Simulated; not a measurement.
**ThGe (Fm-3m): convergence test of the plane-wave cutoff**

How high a cutoff does ThGe (Fm-3m) need? Aim: a convergence test of the plane-wave cutoff, for ThGe (Fm-3m), run from a script.

Program: an electronic-structure code, driven from Python. Level of theory: DFT PBEsol, plane waves, PAW. These are calculated values, not measurements.

## 1. Starting point

It takes space group Fm-3m (No. 225, cubic). The conventional cell has a = 6.046 Å, b = 6.046 Å, c = 6.046 Å, α = 90.00°, β = 90.00°, γ = 90.00°. Th (site symmetry m-3m) is surrounded by 6 Ge at 3.02 Å. Ge (site symmetry m-3m) is surrounded by 6 Th at 3.02 Å.

The script holds or builds the structure itself.

## 2. Script

Contents of ecut_thge.py:

```python
"""Cutoff test for ThGe."""

import dft as az
import matplotlib.pyplot as plt

system = (
    az.Lattice.fcc(6.046)
    .space_group(225)
    .atom("Th", [0.5, 0.0, 0.0])
    .atom("Ge", [0.0, 0.0, 0.0])
    .primitive()
)

setup = (
    system.calculation()
    .kpoints(5, 5, 5)
    .occupations("gaussian", width=0.2)
    .initial_density(normalization="cell")
    .mixing("msr1", beta=0.2)
    .scf(extra_bands=4)
    .functional("PBEsol")
    .stress()
)

rows = []
for value in [250, 350, 450, 550, 650, 750]:
    r = setup.basis(value).run(threads=1).report
    rows.append((value, r["free_energy_ev"] / len(r["lattice"]["sites"]), r["n_iterations"], sum(r["stress_gpa"][i][i] for i in range(3)) / 3, r["n_pw"]))

print(" cutoff (eV)   F/atom (eV)    iterations       P (GPa)   plane waves")
for row in rows:
    print(f"{str(row[0]):>12s}  {row[1]:12.5f}  {row[2]:12d}  {row[3]:12.3f}  {row[4]:12d}")

# the last row is the reference
for row in rows[:-1]:
    shift = 1000 * (row[1] - rows[-1][1])
    print(f"{row[0]}: {shift:+.2f} meV/atom" + ("  (within 5 meV)" if abs(shift) < 5 else ""))
plt.figure(figsize=(4.5, 3))
plt.plot([str(row[0]) for row in rows], [1000 * (row[1] - rows[-1][1]) for row in rows], "o-")
plt.xlabel("cutoff (eV)")
plt.ylabel("F - F(last) (meV/atom)")
plt.tight_layout()
plt.savefig("ecut.png", dpi=100)
```

## 3. The input behind the calls

The package turns the script's settings into the engine's input (first run):

```yaml
crystal:
  lattice:
    bravais: fcc
    a: 6.046
  space_group: 225
  atoms:
    - { symbol: Th, position: [0.5, 0.0, 0.0] }
    - { symbol: Ge, position: [0.0, 0.0, 0.0] }
  reduce_to_primitive: true
basis:
  ecutwfc: 250.0
kpoints:
  mp_grid:
    grid: [5, 5, 5]
hamiltonian:
  xc: pbesol
scf:
  n_extra_bands: 4
  mixing:
    algorithm: msr1
    beta: 0.2
  occupations:
    method: gaussian
    width: 0.2
  initial_density:
    normalization: cell
output:
  stress: true
```

## 4. Running it

The run is started by

```bash
$ python ecut_thge.py
```

What it wrote:

```text
DeckWarning: basis.ecutwfc = 250 eV is below the records' recommended 420 eV, and the density's cutoff is lower with it unless basis.ecutrho_ratio is high enough to keep the records' density cutoff: compare with a run at a higher cutoff
DeckWarning: basis.ecutwfc = 350 eV is below the records' recommended 420 eV, and the density's cutoff is lower with it unless basis.ecutrho_ratio is high enough to keep the records' density cutoff: compare with a run at a higher cutoff
 cutoff (eV)   F/atom (eV)    iterations       P (GPa)   plane waves
         250   -8654.72709             7        -0.724           531
         350   -8655.54644             8        -1.360           869
         450   -8655.55372             8        -1.343          1243
         550   -8655.55445             8        -1.345          1639
         650   -8655.55453             8        -1.345          2085
         750   -8655.55460             8        -1.345          2637
250: +827.50 meV/atom
350: +8.16 meV/atom
450: +0.88 meV/atom  (within 5 meV)
550: +0.15 meV/atom  (within 5 meV)
650: +0.07 meV/atom  (within 5 meV)
```

(Warnings from the package without file and line.)

Run time: 4.9 s. Hardware: 1 thread, shared host.

## 5. Inputs of later runs

The engine's inputs for some of the other runs:

Run 4, against run 1:

```diff
@@ -11 +11 @@
-  ecutwfc: 250.0
+  ecutwfc: 550.0
```

Run 5, against run 1:

```diff
@@ -11 +11 @@
-  ecutwfc: 250.0
+  ecutwfc: 650.0
```

Run 6, against run 1:

```diff
@@ -11 +11 @@
-  ecutwfc: 250.0
+  ecutwfc: 750.0
```

Lines on the test bed's own set-up are left out of the output.

## 6. Run by run

One row for each of the 6 runs:

```
run  cutoff (eV)  energy from run 6 (meV/atom)  pressure (GPa)  SCF cycles  CPU time (s)
  1          250                        827.50           -0.72           7          0.32
  2          350                          8.16           -1.36           8          0.34
  3          450                          0.88           -1.34           8          0.45
  4          550                          0.15           -1.34           8          0.55
  5          650                          0.07           -1.34           8          0.61
  6          750                          0.00           -1.35           8          0.73
```

Energies are free energies F = E - TS of the smeared occupations. 

## 7. Outcome

| quantity | value |
| --- | --- |
| runs compared | 6 |
| last run but one, from the last | +0.07 meV/atom |
| within 5 meV/atom of the last run from | 450 |

What this shows: Runs 1, 2: each has a cutoff under the recommended one, so what rests on them isn't a property of the system. From 450 eV on it stays within 5 meV an atom of the value at 750 eV; the first row (250 eV) is off by 827.5 meV and the last but one by 0.07 meV. The energy falls steadily, as expected when plane waves are added. The pressure moves from -0.72 to -1.35 GPa (the program's stress holds a Pulay correction, so it settles early). What to keep in mind:
- The mesh is modest for a metal, so energies can be off by several to tens of meV an atom and pressures by half a GPa or more; differences at equal mesh fare better.
- Pressure is positive in compression.
- Spin-orbit coupling, which matters for elements this heavy, is left out.
- Shifts are counted from the last row, which is itself no proven limit.
